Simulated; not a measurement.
**BGePH (doublet): inputs that go wrong**

2 inputs are run for BGePH (doublet) as typed; the log has to tell whether the result can be used and what must change.

Computed with an electronic-structure code, Gaussian basis. Level: the settings change from run to run.

28 further runs of the same task are left out: 11 that didn't finish, 17 set aside as unsound or not needed. Runs told in other sessions of the task aren't counted.

## Step 1: The geometry

The geometry is a PBE0/def2-TZVP stationary point (not a proven minimum). No spin-orbit coupling is included. The filled d shell of Ge may be among the frozen orbitals whatever the setting's name suggests.

4 atoms, charge 0, spin multiplicity 2.

Atoms are counted from 1 here; the program's logs count them from 0.

Bond lengths: B1–Ge2 1.915 Å, B1–H4 1.182 Å, Ge2–P3 2.037 Å. Angles: Ge2–B1–H4 148.7°, B1–Ge2–P3 165.4°.

## Step 2: Attempt 1

File in.yaml:

```yaml
crystal:
  periodic: [false, false, false]
  atoms:
    - {symbol: B, position_ang: [0.000018, -0.243966, 1.173147]}
    - {symbol: Ge, position_ang: [0.000018, 0.105928, -0.709609]}
    - {symbol: P, position_ang: [0.000010, -0.038223, -2.741853]}
    - {symbol: H, position_ang: [-0.000047, 0.176261, 2.278315]}
basis:
  gaussian: {orbitals: cc-pVDZ, point_charges: [{charge: 1.00, position_ang: [3.248, 0.693, 0.503]}]}
magnetization: {spin_polarized: false, initial_magnetization: 1}
correlation: {method: afqmc, electrons: outside_noble_gas}
output: {forces: true}
```

Launch:

```sh
dft run in.yaml --threads 1 --pin off --events-out ev --progress --plain --max-ram 2393MiB
```

The program printed:

```text
Error: YAML parse error: error: line 11 column 23: unknown variant `afqmc`, expected one of mp2, rpa, ccsd, ccsd_t, bccd, bccd_t, ccsdt, ccsdt_q, ccsdt_q_b, ccsdtq, fci, sc_nevpt2, fic_nevpt4_sd, fic_mrcisd_q, fic_mrcisd_q_relaxed
  --> <input>:11:23
   |
 9 |   gaussian: {orbitals: cc-pVDZ, point_charges: [{charge: 1.00, position_ang: [3.248, 0.…
10 | magnetization: {spin_polarized: false, initial_magnetization: 1}
11 | correlation: {method: afqmc, electrons: outside_noble_gas}
   |                       ^ unknown variant `afqmc`, expected one of mp2, rpa, ccsd, ccsd_t, bccd, bccd_t, ccsdt, ccsdt_q, ccsdt_q_b, ccsdtq, fci, sc_nevpt2, fic_nevpt4_sd, fic_mrcisd_q, fic_mrcisd_q_relaxed
12 | output: {forces: true}
   |
```

Wall time 0.03 s (1 thread of Arm Neoverse V1, shared host).

**Diagnosis.** The run was refused. The method's name isn't one that the program knows. Cure: name one from the list in the message.

## Step 3: Attempt 2

File in.yaml:

```yaml
crystal:
  periodic: [false, false, false]
  atoms:
    - {symbol: B, position_ang: [0.000018, -0.243966, 1.173147]}
    - {symbol: Ge, position_ang: [0.000018, 0.105928, -0.709609]}
    - {symbol: P, position_ang: [0.000010, -0.038223, -2.741853]}
    - {symbol: H, position_ang: [-0.000047, 0.176261, 2.278315]}
basis:
  gaussian: {orbitals: cc-pVDZ}
magnetization: {spin_polarized: false, initial_magnetization: 1}
hamiltonian: {xc: {name: PBE0}}
correlation: {method: afqmc, electrons: outside_noble_gas, diis_vectors: 2}
```

Same command.

The program printed:

```text
Error: YAML parse error: error: line 12 column 23: unknown variant `afqmc`, expected one of mp2, rpa, ccsd, ccsd_t, bccd, bccd_t, ccsdt, ccsdt_q, ccsdt_q_b, ccsdtq, fci, sc_nevpt2, fic_nevpt4_sd, fic_mrcisd_q, fic_mrcisd_q_relaxed
  --> <input>:12:23
   |
10 | magnetization: {spin_polarized: false, initial_magnetization: 1}
11 | hamiltonian: {xc: {name: PBE0}}
12 | correlation: {method: afqmc, electrons: outside_noble_gas, diis_vectors: 2}
   |                       ^ unknown variant `afqmc`, expected one of mp2, rpa, ccsd, ccsd_t, bccd, bccd_t, ccsdt, ccsdt_q, ccsdt_q_b, ccsdtq, fci, sc_nevpt2, fic_nevpt4_sd, fic_mrcisd_q, fic_mrcisd_q_relaxed
```

It took 0.03 s on 1 thread of Arm Neoverse V1, shared host.

**Diagnosis.** The run was refused. The method's name isn't one that the program knows. Cure: name one from the list in the message.

## Step 4: Summary

```
attempt            level    ended                                               cause    time
      1  'afqmc'/cc-pVDZ  refused  the method's name isn't one that the program knows  0.03 s
      2  'afqmc'/cc-pVDZ  refused  the method's name isn't one that the program knows  0.03 s
```

2 refused.
